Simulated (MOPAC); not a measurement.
**GeSiH5OF (SMILES O[SiH2][GeH2][F]) at PM6-D3H4 (COSMO ethanol)**

Aim: the vertical singlet–triplet gap of GeSiH5OF at PM6-D3H4 (COSMO ethanol), from 2 runs. 

The results are computed with MOPAC 23.2.5.

8 further runs of the same task are left out: 1 that didn't finish, 7 set aside as unsound or not needed.

**1. Starting point**

GeSiH5OF has 9 atoms, charge 0, and is taken as a singlet. As SMILES, `O[SiH2][GeH2][F]`. Geometry: a GFN2-xTB relaxation, a rough one for these elements and not checked as a minimum. This is one conformer, not always the lowest.

Bond lengths: O1–Si2 1.617 Å, Si2–Ge3 2.362 Å, Ge3–F4 1.791 Å, O1–H5 0.955 Å, Si2–H6 1.454 Å, Si2–H7 1.465 Å, Ge3–H8 1.520 Å, Ge3–H9 1.524 Å. Some angles: O1–Si2–Ge3 109.1°, Si2–Ge3–F4 103.9°, O1–Si2–H6 102.8°, O1–Si2–H7 111.3°, Ge3–Si2–H6 111.4°, Ge3–Si2–H7 109.0°, Si2–O1–H5 122.1°, Si2–Ge3–H8 122.6°, Si2–Ge3–H9 123.6°, F4–Ge3–H8 98.9°.

**2. Energy and one-electron properties at PM6-D3H4 (COSMO ethanol)**

Contents of calc.mop:

```
PM6-D3H4 EPS=24.9 VECTORS PL 1SCF THREADS=1 AUX(PRECISION=6)
FGeH5OSi

O     -0.627280     1.672010    -0.950860
Si     0.656930     0.840810    -0.427890
Ge    -0.084200    -0.998460     0.855860
F     -1.147750    -1.905160    -0.263870
H     -1.384340     1.242270    -1.343140
H      1.357760     1.813440     0.394560
H      1.463480     0.346990    -1.546170
H      0.839040    -2.132590     1.272020
H     -1.073630    -0.879300     2.009480
```

Started as:

```
$ mopac calc.mop
```

calc.out:

```text
MOPAC v23.2.5
PM6-D3H4 CALCULATION RESULTS
[...]
           Empirical Formula: H5 O Si Ge F  =     9 atoms
      MOLECULAR POINT GROUP   :   C1
[...]
     SCF FIELD WAS ACHIEVED
[...]
          FINAL HEAT OF FORMATION =         86.64680 KCAL/MOL =     362.53022 KJ/MOL
          VAN DER WAALS AREA      =        130.34 SQUARE ANGSTROMS
          DIELECTRIC ENERGY       =         -0.39040 EV
          COSMO AREA              =        130.34 SQUARE ANGSTROMS
          COSMO VOLUME            =        124.47 CUBIC ANGSTROMS
          IONIZATION POTENTIAL    =          9.784382 EV
          HOMO LUMO ENERGIES (EV) =         -9.784 -0.533
          NO. OF FILLED LEVELS    =         13
          MOLECULAR WEIGHT        =        140.7128         POINT GROUP:  C1
[...]
                             CARTESIAN COORDINATES
   1    O       -0.627280000     1.672010000    -0.950860000
   2   Si        0.656930000     0.840810000    -0.427890000
   3   Ge       -0.084200000    -0.998460000     0.855860000
   4    F       -1.147750000    -1.905160000    -0.263870000
   5    H       -1.384340000     1.242270000    -1.343140000
   6    H        1.357760000     1.813440000     0.394560000
   7    H        1.463480000     0.346990000    -1.546170000
   8    H        0.839040000    -2.132590000     1.272020000
   9    H       -1.073630000    -0.879300000     2.009480000
           Empirical Formula: H5 O Si Ge F  =     9 atoms
      MOLECULAR POINT GROUP   :   C1
[...]
              NET ATOMIC CHARGES AND DIPOLE CONTRIBUTIONS
  ATOM NO.   TYPE          CHARGE      No. of ELECS.   s-Pop       p-Pop       d-Pop
    1          O          -0.588433        6.5884     1.64385     4.94458
    2         Si           0.402916        3.5971     1.16117     1.61028     0.82563
    3         Ge           0.140887        3.8591     1.25887     2.60024
    4          F          -0.509051        7.5091     1.96539     5.54366
    5          H           0.390039        0.6100     0.60996
    6          H           0.017262        0.9827     0.98274
    7          H           0.003930        0.9961     0.99607
    8          H           0.074745        0.9253     0.92525
    9          H           0.067704        0.9323     0.93230
 DIPOLE           X         Y         Z       TOTAL
 POINT-CHG.     3.292     2.317     1.681     4.363
 HYBRID        -1.521    -0.881    -0.241     1.774
 SUM            1.772     1.436     1.440     2.697
[...]
 * JOB ENDED NORMALLY *
[...]
```

Run time: 0.04 s. Hardware: 1 thread of Arm Neoverse N1, shared host.

Atomic charges (e):

```
atom  program's own
  O1         -0.588
 Si2         +0.403
 Ge3         +0.141
  F4         -0.509
  H5         +0.390
  H6         +0.017
  H7         +0.004
  H8         +0.075
  H9         +0.068
```

**3. The triplet, same level**

Contents of input.mop:

```
PM6-D3H4 UHF TRIPLET EPS=24.9 VECTORS PL 1SCF AUX(PRECISION=9) THREADS=1
FGeH5OSi charge 0

O     -0.627280     1.672010    -0.950860
Si     0.656930     0.840810    -0.427890
Ge    -0.084200    -0.998460     0.855860
F     -1.147750    -1.905160    -0.263870
H     -1.384340     1.242270    -1.343140
H      1.357760     1.813440     0.394560
H      1.463480     0.346990    -1.546170
H      0.839040    -2.132590     1.272020
H     -1.073630    -0.879300     2.009480
```

Started as:

```
$ mopac input.mop
```

input.out:

```text
MOPAC v23.2.5
PM6-D3H4 CALCULATION RESULTS
[...]
           Empirical Formula: H5 O Si Ge F  =     9 atoms
      MOLECULAR POINT GROUP   :   C1
[...]
     SCF FIELD WAS ACHIEVED
[...]
          FINAL HEAT OF FORMATION =        177.01241 KCAL/MOL =     740.61992 KJ/MOL
          VAN DER WAALS AREA      =        130.34 SQUARE ANGSTROMS
          DIELECTRIC ENERGY       =         -0.67651 EV
          COSMO AREA              =        130.34 SQUARE ANGSTROMS
          COSMO VOLUME            =        124.47 CUBIC ANGSTROMS
          IONIZATION POTENTIAL    =          6.020199 EV
          ALPHA SOMO LUMO (EV)    =         -6.020 -0.411
          BETA  SOMO LUMO (EV)    =        -10.993 -4.511
          NO. OF ALPHA ELECTRONS  =         14
          NO. OF BETA  ELECTRONS  =         12
          MOLECULAR WEIGHT        =        140.7128         POINT GROUP:  C1
[...]
                             CARTESIAN COORDINATES
   1    O       -0.627280000     1.672010000    -0.950860000
   2   Si        0.656930000     0.840810000    -0.427890000
   3   Ge       -0.084200000    -0.998460000     0.855860000
   4    F       -1.147750000    -1.905160000    -0.263870000
   5    H       -1.384340000     1.242270000    -1.343140000
   6    H        1.357760000     1.813440000     0.394560000
   7    H        1.463480000     0.346990000    -1.546170000
   8    H        0.839040000    -2.132590000     1.272020000
   9    H       -1.073630000    -0.879300000     2.009480000
           Empirical Formula: H5 O Si Ge F  =     9 atoms
      MOLECULAR POINT GROUP   :   C1
[...]
              NET ATOMIC CHARGES AND DIPOLE CONTRIBUTIONS
  ATOM NO.   TYPE          CHARGE      No. of ELECS.   s-Pop       p-Pop       d-Pop
    1          O          -0.611204        6.6112     1.67459     4.93662
    2         Si          -0.192425        4.1924     1.20298     1.94042     1.04902
    3         Ge           0.737855        3.2621     1.24482     2.01733
    4          F          -0.535794        7.5358     1.96633     5.56946
    5          H           0.388648        0.6114     0.61135
    6          H           0.029368        0.9706     0.97063
    7          H           0.029006        0.9710     0.97099
    8          H           0.080023        0.9200     0.91998
    9          H           0.074522        0.9255     0.92548
 DIPOLE           X         Y         Z       TOTAL
 POINT-CHG.     1.639    -2.833     5.440     6.349
 HYBRID        -1.652     0.321    -0.830     1.876
 SUM           -0.013    -2.512     4.611     5.250
[...]
                    (S**2)  =    2.005766
[...]
 * JOB ENDED NORMALLY *
[...]
```

Wall time 0.06 s (1 thread of Arm Neoverse N1, shared host).

Atomic charges (e):

```
atom  program's own
  O1         -0.611
 Si2         -0.192
 Ge3         +0.738
  F4         -0.536
  H5         +0.389
  H6         +0.029
  H7         +0.029
  H8         +0.080
  H9         +0.075
```

**4. Summary of results**

Level: PM6-D3H4 (COSMO ethanol).

| quantity | value |
| --- | --- |
| singlet: dipole moment | 2.70 D |
| singlet: HOMO energy | -9.78 eV |
| singlet: LUMO energy | -0.53 eV |
| singlet: HOMO–LUMO gap | 9.25 eV |
| singlet: heat of formation | 86.6 kcal/mol |
| triplet: dipole moment | 5.25 D |
| triplet: HOMO energy (over α and β) | -6.02 eV |
| triplet: LUMO energy (over α and β) | -4.51 eV |
| triplet: heat of formation | 177.0 kcal/mol |
| triplet: ⟨S²⟩ | 2.006 |
| vertical energy of the triplet above the singlet | 3.919 eV |

**Reading.** At this shape the triplet lies 3.92 eV (90 kcal/mol) above the singlet.
